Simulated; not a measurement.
# Ge3MoRu: from a guess to a relaxed structure, part 2 of 3

The task: take a trial cell of Ge3MoRu to zero force and stress.

DFT PBE, scalar-relativistic, plane waves, PAW. Earlier steps stand in the parts before.

## (3) A loose first relaxation

Contents of input.yaml:

```yaml
crystal:
  lattice:
    - [4.11280635, 0.0, 0.0]
    - [-2.05640318, 3.56179478, 0.0]
    - [0.0, 0.0, 6.00858374]
  atoms:
    - { symbol: Ge, position: [0.33333333, 0.66666667, 0.6661244] }
    - { symbol: Ge, position: [0.33333333, 0.66666667, 0.3338756] }
    - { symbol: Ge, position: [0.66666667, 0.33333333, 0.5] }
    - { symbol: Mo, position: [0.33333333, 0.66666667, 0.0] }
    - { symbol: Ru, position: [0.0, 0.0, 0.0] }
basis:
  ecutwfc: 420
kpoints:
  mp_grid: { grid: [6, 6, 4] }
hamiltonian:
  xc: pbe
scf:
  occupations: { method: gaussian, width: 0.1 }
  lower_state_search: "off"
output:
  forces: true
  stress: true
  eigenvalues: true
relax:
  adjacent_minimum: "off"
  f_tol: 0.04
  max_steps: 70
  cell: { stress_tol: 0.4 }
```

On the command line:

```bash
$ dft run input.yaml --threads 1 --pin off --max-ram 2560MiB --backend cpu --events-out ev --progress --plain --runs-dir out
```

Log:

```text
Warning: RAYON_NUM_THREADS=1 ignored (pool sized by the plan → 1); use --threads N
Engine: dft, aarch64-unknown-linux-gnu
Pseudopotentials: kind: paw
Pseudopotential: Ge, paw, valence charge 14, recommended cutoff 420 eV (normal), Ge.paw
Pseudopotential: Mo, paw, valence charge 14, recommended cutoff 420 eV (normal), Mo.paw
Pseudopotential: Ru, paw, valence charge 16, recommended cutoff 420 eV (normal), Ru.paw
Functional definition: PBE
  parameter kappa = 0.804
  parameter beta = 0.06672455060314922
  exchange = pbe_x(kappa = kappa, mu = beta*pi^2/3)
  correlation = pbe_c(beta = beta)
Crystal: 5 atoms, lattice volume = 88.020 Å³
Basis set: ecut = 420 eV, 1665 PW (Γ), exchange–correlation on 60×60×90 points (8 copies of the dense FFT grid, shifted against one another)
Bands: 44, of which v1, the nominal top of the filled ones, is band 36 counted from 1 (35 counted from 0)
Symmetry: 12 space group operations
Space group: P-6m2 (ITA 187), of the structure as read, at distance tolerance 4.4e-5 Å
k-points: 21 of 144 (time reversal used)
Non-local potential: Ge, projectors of the file, l = 0: 2, l = 1: 2, l = 2: 3, l = 3: 1
Non-local potential: Mo, projectors of the file, l = 0: 3, l = 1: 2, l = 2: 2, l = 3: 1
Non-local potential: Ru, projectors of the file, l = 0: 3, l = 1: 2, l = 2: 2, l = 3: 1
PAW form: soft (Blöchl's): semilocal exchange-correlation on the pseudo side does not see the compensation charge
PAW one-centre angular grid: Ge, 590 points (default); XC on 64 Gauss nodes
PAW one-centre angular grid: Mo, 590 points (default); XC on 64 Gauss nodes
PAW one-centre angular grid: Ru, 590 points (default); XC on 64 Gauss nodes
Initial density: superposition of atomic densities (neutral atoms: chi_scale 0, normalization atom), corrected by the library's trained network
Initial wavefunctions: pseudopotential atomic-orbital guess
Functional: x = pbe(κ = 0.804, μ = 0.2195149727645171), c = pbe(β = 0.06672455060314922)
SCF iter   1: F=—  HF=-23708.422696 eV  |F-HF|=—  |Δ(HF+E_count)|=         —  Δρ=1.36e-2  dr2=4.33e-1  ethr=1.77e-3  ⟨swp⟩=5.5  Hψ=3314  notcnv=0
preconditioner: auto → LDOS  [metal: Δε(μ)=0.073 eV  Ē_g=18.222 eV  σ=0.100 eV  W_gap=0.39  n_scr=22 (ndim 8)  ℏωp=29.6 eV  f_vac=0.010  D(μ)=3.25/eV (n_scr^D=22)  β→1.0]
SCF iter   2: F=—  HF=-23708.383139 eV  |F-HF|=—  |Δ(HF+E_count)|=   3.96e-2  Δρ=4.35e-3  dr2=1.65e-2  ethr=6.02e-4  ⟨swp⟩=2.0  Hψ=1205  notcnv=0  defer=48
preconditioner: auto → Kerker (q_TF=auto, 2.638 Å⁻¹)  [metal: Δε(μ)=0.070 eV  Ē_g=18.045 eV  σ=0.100 eV  W_gap=0.38  n_scr=22 (ndim 8)  ℏωp=29.6 eV  f_vac=0.009  D(μ)=3.40/eV (n_scr^D=22)  β→0.5]
SCF iter   3: F=—  HF=-23708.379436 eV  |F-HF|=—  |Δ(HF+E_count)|=   3.70e-3  Δρ=2.00e-3  dr2=4.63e-3  ethr=2.29e-5  ⟨swp⟩=2.0  Hψ=1461  notcnv=0  defer=48
SCF iter   4: F=—  HF=-23708.378901 eV  |F-HF|=—  |Δ(HF+E_count)|=   5.36e-4  Δρ=7.99e-4  dr2=5.26e-4  ethr=6.43e-6  ⟨swp⟩=2.5  Hψ=1362  notcnv=0  defer=48
SCF iter   5: F=—  HF=-23708.378879 eV  |F-HF|=—  |Δ(HF+E_count)|=   2.20e-5  Δρ=1.84e-4  dr2=6.16e-5  ethr=7.30e-7  ⟨swp⟩=2.7  Hψ=1544  notcnv=0  defer=48
SCF iter   6: F=—  HF=-23708.378893 eV  |F-HF|=—  |Δ(HF+E_count)|=   1.44e-5  Δρ=9.53e-5  dr2=1.92e-5  ethr=8.56e-8  ⟨swp⟩=2.0  Hψ=1389  notcnv=0  defer=46
SCF iter   7: F=—  HF=-23708.378887 eV  |F-HF|=—  |Δ(HF+E_count)|=   5.74e-6  Δρ=3.65e-5  dr2=1.39e-6  ethr=2.66e-8  ⟨swp⟩=2.0  Hψ=1467  notcnv=0  defer=46
SCF iter   8: F=—  HF=-23708.378888 eV  |F-HF|=—  |Δ(HF+E_count)|=   3.53e-7  Δρ=1.60e-5  dr2=1.82e-7  ethr=1.92e-9  ⟨swp⟩=2.0  Hψ=1407  notcnv=0  defer=46
SCF iter   9: F=-23708.378887 eV  HF=-23708.378887 eV  |F-HF|=1.24e-8  |Δ(HF+E_count)|=   1.41e-7  Δρ=6.44e-6  dr2=4.83e-8  ethr=1.39e-10  ⟨swp⟩=8.6  Hψ=3740  notcnv=0
SCF 1 converged in 9 iterations: F = -23708.378887 eV  dr2 = 4.83e-8
relax step   1: F+E_penalty+E_count = -23708.37888748 eV  Δ(F+E_penalty+E_count) = +0.000e0 eV  max|allowed force component| = 2.366e0 eV/Å  Δτ_max = 0.0000 Å  P = +54.130 GPa  Ω = 88.020 Å³  (9 SCF iters, dr2 threshold 1.00e-7 eV, accepted)
Crystal: 5 atoms, lattice volume = 93.432 Å³
Basis set: ecut = 420 eV, 1785 PW (Γ), exchange–correlation on 60×60×90 points (8 copies of the dense FFT grid, shifted against one another)
Initial density: handed on by an earlier stage of this run
Initial wavefunctions: those handed on with the density
iter 1 solved again at ethr=9.37e-4 eV; its pass at ethr=3.10e-3 eV (dr2=6.75e-1 eV) is discarded
SCF iter   1: F=—  HF=-23711.421970 eV  |F-HF|=—  |Δ(HF+E_count)|=         —  Δρ=1.81e-2  dr2=6.75e-1  ethr=9.37e-4  ⟨swp⟩=1.0  Hψ=4032  notcnv=0
preconditioner: auto → LDOS  [metal: Δε(μ)=0.061 eV  Ē_g=17.865 eV  σ=0.100 eV  W_gap=0.32  n_scr=22 (ndim 8)  ℏωp=28.7 eV  f_vac=0.012  D(μ)=2.23/eV (n_scr^D=22)  β→1.0]
SCF iter   2: F=—  HF=-23711.419892 eV  |F-HF|=—  |Δ(HF+E_count)|=   2.08e-3  Δρ=1.82e-2  dr2=5.75e-1  ethr=9.37e-4  ⟨swp⟩=2.6  Hψ=1337  notcnv=0
SCF iter   3: F=—  HF=-23711.345556 eV  |F-HF|=—  |Δ(HF+E_count)|=   7.43e-2  Δρ=1.79e-3  dr2=3.23e-3  ethr=7.98e-4  ⟨swp⟩=2.0  Hψ=1197  notcnv=0  defer=48
SCF iter   4: F=—  HF=-23711.345367 eV  |F-HF|=—  |Δ(HF+E_count)|=   1.89e-4  Δρ=3.14e-4  dr2=1.66e-4  ethr=4.49e-6  ⟨swp⟩=2.0  Hψ=1632  notcnv=0  defer=48
SCF iter   5: F=—  HF=-23711.345379 eV  |F-HF|=—  |Δ(HF+E_count)|=   1.19e-5  Δρ=1.47e-4  dr2=3.29e-5  ethr=2.30e-7  ⟨swp⟩=2.0  Hψ=1459  notcnv=0  defer=48
SCF iter   6: F=—  HF=-23711.345377 eV  |F-HF|=—  |Δ(HF+E_count)|=   1.31e-6  Δρ=4.79e-5  dr2=2.14e-6  ethr=4.57e-8  ⟨swp⟩=2.0  Hψ=1109  notcnv=0  defer=48
SCF iter   7: F=-23711.345377 eV  HF=-23711.345377 eV  |F-HF|=8.73e-11  |Δ(HF+E_count)|=   2.00e-7  Δρ=1.35e-5  dr2=1.61e-7  ethr=6.94e-10  ⟨swp⟩=8.6  Hψ=4035  notcnv=0
SCF 2 converged in 7 iterations: F = -23711.345377 eV  dr2 = 1.61e-7
relax step   2: F+E_penalty+E_count = -23711.34537739 eV  Δ(F+E_penalty+E_count) = -2.966e0 eV  max|allowed force component| = 5.336e-1 eV/Å  Δτ_max = 0.0207 Å  P = +34.440 GPa  Ω = 93.432 Å³  energy of the carried Pulay correction = -1.901e-3 eV  (7 SCF iters, dr2 threshold 5.00e-7 eV, accepted)
Crystal: 5 atoms, lattice volume = 98.931 Å³
Basis set: ecut = 420 eV, 1913 PW (Γ), exchange–correlation on 60×60×90 points (8 copies of the dense FFT grid, shifted against one another)
iter 1 solved again at ethr=4.17e-4 eV; its pass at ethr=3.10e-3 eV (dr2=3.00e-1 eV) is discarded
SCF iter   1: F=—  HF=-23713.224865 eV  |F-HF|=—  |Δ(HF+E_count)|=         —  Δρ=1.21e-2  dr2=3.03e-1  ethr=4.17e-4  ⟨swp⟩=1.0  Hψ=4035  notcnv=0
preconditioner: auto → LDOS  [metal: Δε(μ)=0.089 eV  Ē_g=17.583 eV  σ=0.100 eV  W_gap=0.45  n_scr=34 (ndim 8)  ℏωp=27.9 eV  f_vac=0.014  D(μ)=2.33/eV (n_scr^D=22)  β→1.0]
SCF iter   2: F=—  HF=-23713.234900 eV  |F-HF|=—  |Δ(HF+E_count)|=   1.00e-2  Δρ=1.57e-2  dr2=4.25e-1  ethr=4.17e-4  ⟨swp⟩=2.0  Hψ=1342  notcnv=0
SCF iter   3: F=—  HF=-23713.188110 eV  |F-HF|=—  |Δ(HF+E_count)|=   4.68e-2  Δρ=1.30e-3  dr2=2.12e-3  ethr=4.17e-4  ⟨swp⟩=2.0  Hψ=1175  notcnv=0  defer=13
SCF iter   4: F=—  HF=-23713.187990 eV  |F-HF|=—  |Δ(HF+E_count)|=   1.20e-4  Δρ=4.33e-4  dr2=5.77e-4  ethr=2.95e-6  ⟨swp⟩=2.0  Hψ=1649  notcnv=0  defer=13
SCF iter   5: F=—  HF=-23713.187936 eV  |F-HF|=—  |Δ(HF+E_count)|=   5.47e-5  Δρ=1.37e-4  dr2=2.58e-5  ethr=8.02e-7  ⟨swp⟩=2.0  Hψ=1089  notcnv=0  defer=14
SCF iter   6: F=—  HF=-23713.187971 eV  |F-HF|=—  |Δ(HF+E_count)|=   3.53e-5  Δρ=4.89e-5  dr2=2.13e-6  ethr=3.58e-8  ⟨swp⟩=2.0  Hψ=1094  notcnv=0  defer=13
SCF iter   7: F=-23713.187972 eV  HF=-23713.187972 eV  |F-HF|=8.12e-9  |Δ(HF+E_count)|=   8.52e-7  Δρ=1.23e-5  dr2=1.73e-7  ethr=6.94e-10  ⟨swp⟩=8.3  Hψ=3944  notcnv=0
SCF 3 converged in 7 iterations: F = -23713.187972 eV  dr2 = 1.73e-7
relax step   3: F+E_penalty+E_count = -23713.18797172 eV  Δ(F+E_penalty+E_count) = -1.843e0 eV  max|allowed force component| = 2.880e-1 eV/Å  Δτ_max = 0.0065 Å  P = +20.107 GPa  Ω = 98.931 Å³  energy of the carried Pulay correction = -3.720e-3 eV  (7 SCF iters, dr2 threshold 5.00e-7 eV, accepted)
[... from here on, the SCF cycles and remarks between the steps are left out ...]
relax step   4: F+E_penalty+E_count = -23714.25867822 eV  Δ(F+E_penalty+E_count) = -1.071e0 eV  max|allowed force component| = 4.704e-1 eV/Å  Δτ_max = 0.0034 Å  P = +10.462 GPa  Ω = 103.575 Å³  energy of the carried Pulay correction = -5.176e-3 eV  (7 SCF iters, dr2 threshold 5.00e-7 eV, accepted)
relax step   5: F+E_penalty+E_count = -23714.77810650 eV  Δ(F+E_penalty+E_count) = -5.194e-1 eV  max|allowed force component| = 4.387e-1 eV/Å  Δτ_max = 0.0107 Å  P = +3.603 GPa  Ω = 107.582 Å³  energy of the carried Pulay correction = -6.377e-3 eV  (7 SCF iters, dr2 threshold 5.00e-7 eV, accepted)
relax step   6: F+E_penalty+E_count = -23714.99543534 eV  Δ(F+E_penalty+E_count) = -2.173e-1 eV  max|allowed force component| = 2.815e-2 eV/Å  Δτ_max = 0.0418 Å  P = -0.450 GPa  Ω = 109.499 Å³  energy of the carried Pulay correction = -6.934e-3 eV  (6 SCF iters, dr2 threshold 5.00e-7 eV, accepted)
relax step   7: F+E_penalty+E_count = -23715.02031807 eV  Δ(F+E_penalty+E_count) = -2.488e-2 eV  max|allowed force component| = 4.941e-2 eV/Å  Δτ_max = 0.0185 Å  P = +1.042 GPa  Ω = 107.080 Å³  energy of the carried Pulay correction = -6.229e-3 eV  (6 SCF iters, dr2 threshold 5.00e-7 eV, accepted)
relax step   8: F+E_penalty+E_count = -23715.02499254 eV  Δ(F+E_penalty+E_count) = -4.674e-3 eV  max|allowed force component| = 1.124e-2 eV/Å  Δτ_max = 0.0031 Å  P = +0.182 GPa  Ω = 107.922 Å³  energy of the carried Pulay correction = -6.477e-3 eV  (5 SCF iters, dr2 threshold 5.00e-7 eV, accepted)
relax step   9: F+E_penalty+E_count = -23715.33743986 eV  Δ(F+E_penalty+E_count) = -3.124e-1 eV  max|allowed force component| = 3.086e-2 eV/Å  Δτ_max = 0.0000 Å  P = +3.876 GPa  Ω = 107.922 Å³  stress off target by 9.45e0 GPa  SCF on the basis re-selected at this cell (its energy is not comparable with the rows above)  (9 SCF iters)
relax step  10: F+E_penalty+E_count = -23715.47591603 eV  Δ(F+E_penalty+E_count) = -1.385e-1 eV  max|allowed force component| = 1.024e-1 eV/Å  Δτ_max = 0.0193 Å  P = +1.937 GPa  Ω = 110.216 Å³  energy of the carried Pulay correction = -4.584e-4 eV  (6 SCF iters, dr2 threshold 5.00e-7 eV, accepted)
relax step  11: F+E_penalty+E_count = -23715.47753869 eV  Δ(F+E_penalty+E_count) = -1.623e-3 eV  max|allowed force component| = 2.307e-1 eV/Å  Δτ_max = 0.0100 Å  P = -0.903 GPa  Ω = 113.972 Å³  energy of the carried Pulay correction = -1.576e-3 eV  (7 SCF iters, dr2 threshold 5.00e-7 eV, accepted)
relax step  12: F+E_penalty+E_count = -23715.50180282 eV  Δ(F+E_penalty+E_count) = -2.426e-2 eV  max|allowed force component| = 5.973e-3 eV/Å  Δτ_max = 0.0103 Å  P = +0.245 GPa  Ω = 112.291 Å³  energy of the carried Pulay correction = -1.035e-3 eV  (6 SCF iters, dr2 threshold 5.00e-7 eV, accepted)
relax step  13: F+E_penalty+E_count = -23715.50205443 eV  Δ(F+E_penalty+E_count) = -2.516e-4 eV  max|allowed force component| = 5.345e-3 eV/Å  Δτ_max = 0.0006 Å  P = -0.001 GPa  Ω = 112.618 Å³  energy of the carried Pulay correction = -1.140e-3 eV  (5 SCF iters, dr2 threshold 4.56e-7 eV, accepted)
Basis set: ecut = 420 eV, 2199 PW (Γ), exchange–correlation on 54×54×108 points (8 copies of the dense FFT grid, shifted against one another)
iter 1 solved again at ethr=3.52e-7 eV; its pass at ethr=3.10e-3 eV (dr2=2.53e-4 eV) is discarded
SCF iter   1: F=—  HF=-23715.484842 eV  |F-HF|=—  |Δ(HF+E_count)|=         —  Δρ=1.31e-3  dr2=6.09e-5  ethr=3.52e-7  ⟨swp⟩=3.0  Hψ=5235  notcnv=0
preconditioner: auto → LDOS  [metal: Δε(μ)=0.061 eV  Ē_g=17.088 eV  σ=0.100 eV  W_gap=0.33  n_scr=36 (ndim 8)  ℏωp=26.2 eV  f_vac=0.015  D(μ)=5.04/eV (n_scr^D=36)  β→1.0]
SCF iter   2: F=—  HF=-23715.503139 eV  |F-HF|=—  |Δ(HF+E_count)|=   1.83e-2  Δρ=8.01e-5  dr2=1.41e-5  ethr=8.46e-8  ⟨swp⟩=2.0  Hψ=1210  notcnv=0
SCF iter   3: F=—  HF=-23715.503141 eV  |F-HF|=—  |Δ(HF+E_count)|=   2.21e-6  Δρ=3.23e-5  dr2=1.74e-6  ethr=1.96e-8  ⟨swp⟩=2.0  Hψ=1382  notcnv=0
SCF iter   4: F=—  HF=-23715.503145 eV  |F-HF|=—  |Δ(HF+E_count)|=   3.77e-6  Δρ=2.14e-5  dr2=4.90e-7  ethr=2.42e-9  ⟨swp⟩=2.0  Hψ=1627  notcnv=0
SCF iter   5: F=—  HF=-23715.503145 eV  |F-HF|=—  |Δ(HF+E_count)|=   1.98e-7  Δρ=5.23e-6  dr2=4.00e-8  ethr=6.81e-10  ⟨swp⟩=2.0  Hψ=1516  notcnv=0
SCF iter   6: F=-23715.503145 eV  HF=-23715.503145 eV  |F-HF|=1.60e-9  |Δ(HF+E_count)|=  1.46e-10  Δρ=1.47e-6  dr2=2.06e-9  ethr=4.44e-12  ⟨swp⟩=3.0  Hψ=4023  notcnv=0
SCF 14 converged in 6 iterations: F = -23715.503145 eV  dr2 = 2.06e-9
relax step  14: F+E_penalty+E_count = -23715.50314464 eV  Δ(F+E_penalty+E_count) = -1.090e-3 eV  max|allowed force component| = 5.045e-3 eV/Å  Δτ_max = 0.0000 Å  P = -0.012 GPa  Ω = 112.618 Å³  stress off target by 1.27e-2 GPa  SCF on the basis re-selected at this cell (its energy is not comparable with the rows above)  (6 SCF iters)
basis re-selected at this cell: Δ(F+E_penalty+E_count) = -1.090e-3 eV, ΔP = -0.011 GPa vs the last step (what re-selecting the basis moved, of the pressure what is left beyond the Pulay correction that the steps carried, after the strain that the cell walked since its last selection, with what the two solves' SCF thresholds leave and, on support functions, any second-order correction that the steps lacked; it is no measure of the basis error at this ecutwfc). The dense FFT grid was sized anew with the basis: this SCF ran on 27×27×54 points, the steps before it on 30×30×54, so part of this shift can come from that change (see relax.cell in the input reference). This SCF's stress stands 1.27e-2 GPa from its target on what of the cell is left free (relax.cell.stress_tol is 4.00e-1 GPa) and its largest allowed force component is 5.05e-3 eV/Å (relax.f_tol is 4.00e-2 eV/Å): within both
SCF converged after 6 iterations
Free energy (F): -23715.503145 eV
Harris-Foulkes:  -23715.503145 eV  (|F-HF|=1.60e-9)
Internal energy: -23715.478004 eV  (E = F + TS)
E sigma→0 (E₀):  -23715.490574 eV
Entropy (-TS):   -0.025140 eV (-5.028 meV/atom)
Fermi energy:    10.139944 eV
--- Per-component energies (eV) ---
  E_band       = -833.453697
  E_kinetic    = 1288.089391
  E_local      = -10635.014949  (includes V_loc(G=0)·N_el)
  E_nonlocal   = 1740.955182
  E_hartree    = 4362.006195
  E_xc         = -596.509534
  E_vxc        = -655.981645  (∫ρ·V_xc dr)
  E_paw        = -12717.235688  (= ΣΔE_a)
  E_vpaw       = -1295.516229  (= ΣTr[D̂ρ^β])
  E_aug_tail   = 0.000654  (compensation charges beyond the density's cutoff)
  E_ewald      = -7157.769255
  E_smearing   = -0.025140  (= −TS)
  E_closure    = 0.000000  (closes the sum)
  Σ components = -23715.503145   (vs F -23715.503145, Δ=0.00e0)
--- Forces (eV/Å), atoms counted from 1 ---
  atom   1  Ge     0.00000000    -0.00000000    -0.00504509
  atom   2  Ge     0.00000000    -0.00000000     0.00504509
  atom   3  Ge    -0.00000000     0.00000000     0.00000000
  atom   4  Mo     0.00000000    -0.00000000     0.00000000
  atom   5  Ru    -0.00000000     0.00000000     0.00000000
  max |Σ_I F_I| component: 2.98e-16 eV/Å
--- Stress (GPa, compression-positive) ---
       -0.012694       0.000000       0.000000
       -0.000000      -0.012694      -0.000000
        0.000000      -0.000000      -0.010398
  P = ⅓ Tr σ = -0.0119 GPa (-0.119 kbar)
--- Band table (eV; the first three rows and the last of 21) ---
  k-point 0: bands = ["-62.4093", "-50.7639", "-32.7081", "-32.7081", "-32.1886", "-24.9202", "-24.9202", "-24.8466", "-14.4087", "-14.4087", "-14.3973", "-14.3941", "-14.3941", "-14.3781", "-14.3781", "-14.3396", "-14.3396", "-14.3112", "-14.1785", "-14.1785", "-14.1770", "-14.1590", "-14.1590", "-1.4360", "1.9984", "4.2721", "5.9406", "7.4419", "7.4419", "8.1995", "8.1995", "9.1426", "9.3319", "9.3319", "9.8575", "9.8575", "10.4385", "10.5659", "10.9027", "10.9027", "13.4086", "13.4086", "13.5881", "13.5881"]
  k-point 1: bands = ["-62.4093", "-50.7639", "-32.7081", "-32.7081", "-32.1887", "-24.9202", "-24.9202", "-24.8466", "-14.4086", "-14.4086", "-14.3944", "-14.3944", "-14.3924", "-14.3782", "-14.3782", "-14.3393", "-14.3393", "-14.3163", "-14.1786", "-14.1786", "-14.1768", "-14.1589", "-14.1589", "-1.4030", "1.7170", "4.8695", "5.9290", "7.4279", "7.4279", "8.2067", "8.2067", "8.7333", "9.3328", "9.3328", "9.8218", "9.8218", "10.0154", "10.4567", "11.0900", "11.0900", "13.0541", "13.0541", "13.6802", "13.6802"]
  k-point 2: bands = ["-62.4093", "-50.7639", "-32.7081", "-32.7081", "-32.1887", "-24.9202", "-24.9202", "-24.8466", "-14.4086", "-14.4086", "-14.3946", "-14.3946", "-14.3867", "-14.3783", "-14.3783", "-14.3389", "-14.3389", "-14.3222", "-14.1787", "-14.1787", "-14.1766", "-14.1589", "-14.1589", "-1.3681", "1.4932", "5.6529", "5.8260", "7.4144", "7.4144", "8.0234", "8.2135", "8.2135", "9.3338", "9.3338", "9.7917", "9.7917", "9.9112", "10.3222", "11.3221", "11.3221", "12.7176", "12.7176", "13.7154", "13.7154"]
  k-point 20: bands = ["-62.4052", "-50.7843", "-32.7481", "-32.6075", "-32.1829", "-25.0203", "-24.8576", "-24.8380", "-14.4031", "-14.3885", "-14.3815", "-14.3776", "-14.3766", "-14.3665", "-14.3625", "-14.3496", "-14.3336", "-14.3263", "-14.2089", "-14.1925", "-14.1807", "-14.1754", "-14.1688", "1.2186", "1.9982", "2.9088", "5.0927", "6.1836", "6.4196", "7.3184", "7.4492", "7.6892", "7.7629", "8.2866", "9.1268", "9.7235", "9.7783", "11.1938", "12.1433", "12.2978", "12.6198", "13.7020", "13.7431", "14.8374"]
--- Relaxed structure (12 steps of the walk, 12 accepted, 2 SCFs on fresh bases) ---
  F+E_penalty+E_count = -23715.50314464 eV   max|allowed force component| = 5.045e-3 eV/Å   (the final SCF, on the basis selected at the relaxed cell)
  cell:  # Å, volume = 112.6184 Å³
    - [4.032975375316501, 2.830718831489071e-9, 0.0]
    - [-2.016487690109725, 3.492659126445812, 0.0]
    - [0.0, 0.0, 7.995170859121382]
  atoms:
    - { symbol: Ge, position: [0.3333333333333335, 0.6666666666666669, 0.6789533400170609] }
    - { symbol: Ge, position: [0.3333333333333335, 0.6666666666666669, 0.3210466599829392] }
    - { symbol: Ge, position: [0.6666666666666667, 0.3333333333333334, 0.5] }
    - { symbol: Mo, position: [0.3333333333333335, 0.6666666666666669, 0.0] }
    - { symbol: Ru, position: [1.4802973606523392e-17, 4.4408921026365305e-17, 0.0] }
```

Run time: 1.7 min. Hardware: 1 thread of Arm Neoverse V2, shared host; peak memory 0.41 GiB.

The steps of the relaxation:

| step | energy from step 1 (eV/cell) | largest force component (eV/Å) | pressure (GPa) | volume (Å³) |
| --- | --- | --- | --- | --- |
| 1 | 0.0000 | 2.3656 | 54.13 | 88.02 |
| 2 | -2.9665 | 0.5336 | 34.44 | 93.43 |
| 3 | -4.8091 | 0.2880 | 20.11 | 98.93 |
| 4 | -5.8798 | 0.4704 | 10.46 | 103.57 |
| 5 | -6.3992 | 0.4387 | 3.60 | 107.58 |
| 6 | -6.6165 | 0.0282 | -0.45 | 109.50 |
| 7 | -6.6414 | 0.0494 | 1.04 | 107.08 |
| 8 | -6.6461 | 0.0112 | 0.18 | 107.92 |
| 9 | -6.9586 | 0.0309 | 3.88 | 107.92 |
| 10 | -7.0970 | 0.1024 | 1.94 | 110.22 |
| 11 | -7.0987 | 0.2307 | -0.90 | 113.97 |
| 12 | -7.1229 | 0.0060 | 0.24 | 112.29 |
| 13 | -7.1232 | 0.0053 | 0.00 | 112.62 |
| 14 | -7.1243 | 0.0050 | -0.01 | 112.62 |

Step 1 is the start. Steps 9, 14 each repeat the geometry before them on a plane-wave basis chosen anew, so the energy can jump there without any move.

|  | before | after | change |
| --- | --- | --- | --- |
| a (Å) | 4.113 | 4.033 | -1.9 % |
| b (Å) | 4.113 | 4.033 | -1.9 % |
| c (Å) | 6.009 | 7.995 | +33.1 % |
| volume (Å³/atom) | 17.60 | 22.52 | +27.9 % |
| shortest distance (Å) | 1.996 | 2.328 | +16.6 % |
| space group (0.01 Å) | P-6m2 | P-6m2 | same |

Forces and stress were held to the start's 12 operations: a distortion of lower symmetry was not tested.

[end of part 2 of 3]
